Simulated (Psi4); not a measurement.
# SiHI3 (SMILES I[SiH](I)I): DSD-PBEP86/def2-SVP (core potential, density fitting for correlation)

Aim: the vertical singlet–triplet gap of SiHI3 at DSD-PBEP86/def2-SVP (core potential, density fitting for correlation), from 2 runs. Input form: a QCSchema input.

Program for the calculation: Psi4 1.11.

## (1) Starting point

SiHI3 has 5 atoms, charge 0, and is taken as a singlet. SMILES: `I[SiH](I)I`. The shape is that of a PBE0-D4/def2-TZVP optimisation.

Bond lengths: I1–Si2 2.426 Å, Si2–I3 2.426 Å, Si2–I4 2.426 Å, Si2–H5 1.476 Å. Angles: I1–Si2–I3 110.6°, I1–Si2–I4 110.6°, I3–Si2–I4 110.6°, I1–Si2–H5 108.3°, I3–Si2–H5 108.3°, I4–Si2–H5 108.3°.

## (2) The energy at DSD-PBEP86/def2-SVP (core potential, density fitting for correlation)

Contents of input.json:

```json
{
  "schema_name": "qcschema_input",
  "schema_version": 1,
  "molecule": {
    "schema_name": "qcschema_molecule",
    "schema_version": 2,
    "symbols": ["I", "Si", "I", "I", "H"],
    "geometry": [-2.6965258, -0.12540223, 3.59815192, 0.1055601, 0.28712499, -0.00742662, 3.68303842, -2.55186726, 0.39585983, -2.15929556, -0.51415668, -3.91258345, 1.06720393, 2.90430118, -0.07400168],
    "molecular_charge": 0,
    "molecular_multiplicity": 1,
    "fix_symmetry": "c1"
  },
  "driver": "energy",
  "model": {
    "method": "dsd-pbep86",
    "basis": "def2-SVP"
  },
  "keywords": {
    "reference": "rks",
    "puream": true,
    "e_convergence": 1e-09,
    "d_convergence": 1e-08,
    "scf_type": "pk",
    "dft_radial_points": 99,
    "dft_spherical_points": 590,
    "num_frozen_docc": 17
  }
}
```

Command:

```console
$ psi4 --qcschema input.json -n 1 --memory 2200MB
```

stdout, cut to the lines that bear on the results:

```text
[...]
    !!!  WARNING: ECP capability is in beta. Please check occupations closely.  !!!
[...]
  Running in c1 symmetry.
[...]
  Nuclear repulsion =  495.073381706826240
[...]
  Multiplicity = 1
[...]
  Nalpha       = 45
  Nbeta        = 45
[...]
    Number of basis functions: 101
[...]
   @RKS iter   1: -1181.00472050427516   -9.17725e+00   5.88377e-03 DIIS/ADIIS
[...]
   @RKS iter  11: -1181.22175993364726   -4.77485e-12   3.09556e-09 DIIS
[...]
    Orbital Energies [Eh]
    ---------------------
    Doubly Occupied:
       1A    -67.940120     2A     -7.442772     3A     -7.442769
       4A     -7.442759     5A     -5.942903     6A     -5.357632
       7A     -5.357629     8A     -5.357619     9A     -5.346962
      10A     -5.346959    11A     -5.346950    12A     -5.346904
      13A     -5.346901    14A     -5.346891    15A     -4.136877
      16A     -4.136877    17A     -4.134756    18A     -2.177014
      19A     -2.176990    20A     -2.176982    21A     -2.172791
      22A     -2.172786    23A     -2.172775    24A     -2.172723
      25A     -2.172720    26A     -2.172710    27A     -2.162561
      28A     -2.162559    29A     -2.162555    30A     -2.162555
      31A     -2.162546    32A     -2.162544    33A     -0.890071
      34A     -0.845336    35A     -0.845327    36A     -0.638471
[...]
  @RKS Final Energy: -1181.22175993364726
   => Energetics <=
    Nuclear Repulsion Energy =            495.0733817068262397
    One-Electron Energy =               -2942.6548606097262564
    Two-Electron Energy =                1291.7108317883737527
    DFT Exchange-Correlation Energy =     -25.3511128191209352
    Empirical Dispersion Energy =           0.0000000000000000
    VV10 Nonlocal Energy =                  0.0000000000000000
    Total Energy =                      -1181.2217599336472631
[...]
 Multipole Moments:
 ------------------------------------------------------------------------------------
     Multipole            Electronic (a.u.)      Nuclear  (a.u.)        Total (a.u.)
 ------------------------------------------------------------------------------------
 L = 1.  Multiply by 2.5417464519 to convert [e a0] to [Debye]
 Dipole X            :         -4.9528951            5.0348252            0.0819301
 Dipole Y            :        -13.4776861           13.7001009            0.2224148
 Dipole Z            :          0.3444572           -0.3502666           -0.0058094
 Magnitude           :                                                    0.2370963
[...]
```

The result, in JSON:

```text
{
 "driver": "energy",
 "model": {
  "method": "dsd-pbep86",
  "basis": "def2-SVP"
 },
 "success": true,
 "return_result": -1181.4572696401017,
 "properties": {
  "calcinfo_nbasis": 101,
  "calcinfo_nmo": 101,
  "calcinfo_nalpha": 45,
  "calcinfo_nbeta": 45,
  "calcinfo_natom": 5,
  "nuclear_repulsion_energy": 495.0733817068261,
  "return_energy": -1181.4572696401017,
  "scf_one_electron_energy": -2942.6548606097263,
  "scf_two_electron_energy": 1291.7108317883738,
  "scf_xc_energy": -25.351112819120935,
  "scf_dipole_moment": [0.0819300993741372, 0.2224148399542294, -0.005809424303101385],
  "scf_total_energy": -1181.2217599336473,
  "scf_iterations": 11
 }
}
```

It took 8.7 s on 1 thread of Intel Xeon 6975P-C (Granite Rapids), shared host; peak memory 0.96 GiB.

## (3) The triplet at the same level

Contents of input.json:

```json
{
 "schema_name": "qcschema_input",
 "schema_version": 1,
 "molecule": {
  "schema_name": "qcschema_molecule",
  "schema_version": 2,
  "symbols": ["I", "Si", "I", "I", "H"],
  "geometry": [-2.6965258, -0.12540223, 3.59815192, 0.1055601, 0.28712499, -0.00742662, 3.68303842, -2.55186726, 0.39585983, -2.15929556, -0.51415668, -3.91258345, 1.06720393, 2.90430118, -0.07400168],
  "molecular_charge": 0,
  "molecular_multiplicity": 3,
  "fix_symmetry": "c1"
 },
 "driver": "energy",
 "model": {
  "method": "dsd-pbep86",
  "basis": "def2-SVP"
 },
 "keywords": {
  "reference": "uks",
  "puream": true,
  "e_convergence": 1e-09,
  "d_convergence": 1e-08,
  "scf_type": "pk",
  "dft_radial_points": 99,
  "dft_spherical_points": 590,
  "num_frozen_docc": 17,
  "maxiter": 100
 }
}
```

Command:

```console
$ psi4 --qcschema input.json -n 1 --memory 2200MB
```

stdout, cut to the lines that bear on the results:

```text
[...]
    !!!  WARNING: ECP capability is in beta. Please check occupations closely.  !!!
[...]
  Running in c1 symmetry.
[...]
  Nuclear repulsion =  495.073381706826240
[...]
  Multiplicity = 3
[...]
  Nalpha       = 46
  Nbeta        = 44
[...]
    Number of basis functions: 101
[...]
   @UKS iter   1: -1180.82042048720859   -8.99295e+00   5.68440e-03 ADIIS/DIIS
[...]
   @UKS iter  30: -1181.04103803275143   -2.13731e-11   6.59180e-09 DIIS
[...]
   @S^2 Observed:                2.020081982E+00
[...]
  @UKS Final Energy: -1181.04103803275143
   => Energetics <=
    Nuclear Repulsion Energy =            495.0733817068262397
    One-Electron Energy =               -2942.7519650118510981
    Two-Electron Energy =                1291.9929985697151551
    DFT Exchange-Correlation Energy =     -25.3554532974416240
    Empirical Dispersion Energy =           0.0000000000000000
    VV10 Nonlocal Energy =                  0.0000000000000000
    Total Energy =                      -1181.0410380327514304
[...]
 Multipole Moments:
 ------------------------------------------------------------------------------------
     Multipole            Electronic (a.u.)      Nuclear  (a.u.)        Total (a.u.)
 ------------------------------------------------------------------------------------
 L = 1.  Multiply by 2.5417464519 to convert [e a0] to [Debye]
 Dipole X            :         -4.9727266            5.0348252            0.0620986
 Dipole Y            :        -13.5324968           13.7001009            0.1676042
 Dipole Z            :          0.3458795           -0.3502666           -0.0043871
 Magnitude           :                                                    0.1787922
[...]
```

The result, in JSON:

```text
{
 "driver": "energy",
 "model": {
  "method": "dsd-pbep86",
  "basis": "def2-SVP"
 },
 "success": true,
 "return_result": -1181.285828647388,
 "properties": {
  "calcinfo_nbasis": 101,
  "calcinfo_nmo": 101,
  "calcinfo_nalpha": 46,
  "calcinfo_nbeta": 44,
  "calcinfo_natom": 5,
  "nuclear_repulsion_energy": 495.0733817068261,
  "return_energy": -1181.285828647388,
  "scf_one_electron_energy": -2942.751965011851,
  "scf_two_electron_energy": 1291.9929985697152,
  "scf_xc_energy": -25.355453297441624,
  "scf_dipole_moment": [0.06209863095680035, 0.16760416883118268, -0.004387120738140737],
  "scf_total_energy": -1181.0410380327514,
  "scf_iterations": 30
 }
}
```

Run time: 25 s. Hardware: 1 thread of Intel Xeon 6975P-C (Granite Rapids), shared host; peak memory 0.97 GiB.

## (4) What came out

Level: DSD-PBEP86/def2-SVP (core potential, density fitting for correlation), 17 core orbitals frozen.

```
                                                         quantity           value
                                            singlet: total energy  -1181.45727 Eh
                       singlet: HOMO energy (SCF part's orbitals)        -9.28 eV
                       singlet: LUMO energy (SCF part's orbitals)        -0.08 eV
                     singlet: HOMO–LUMO gap (SCF part's orbitals)         9.20 eV
                                            triplet: total energy  -1181.28583 Eh
triplet: HOMO energy (SCF part's orbitals) (highest over α and β)        -4.62 eV
                                                    triplet: ⟨S²⟩           2.020
                 vertical energy of the triplet above the singlet        4.665 eV
```

In words: At this shape the triplet lies 4.67 eV (108 kcal/mol) above the singlet.
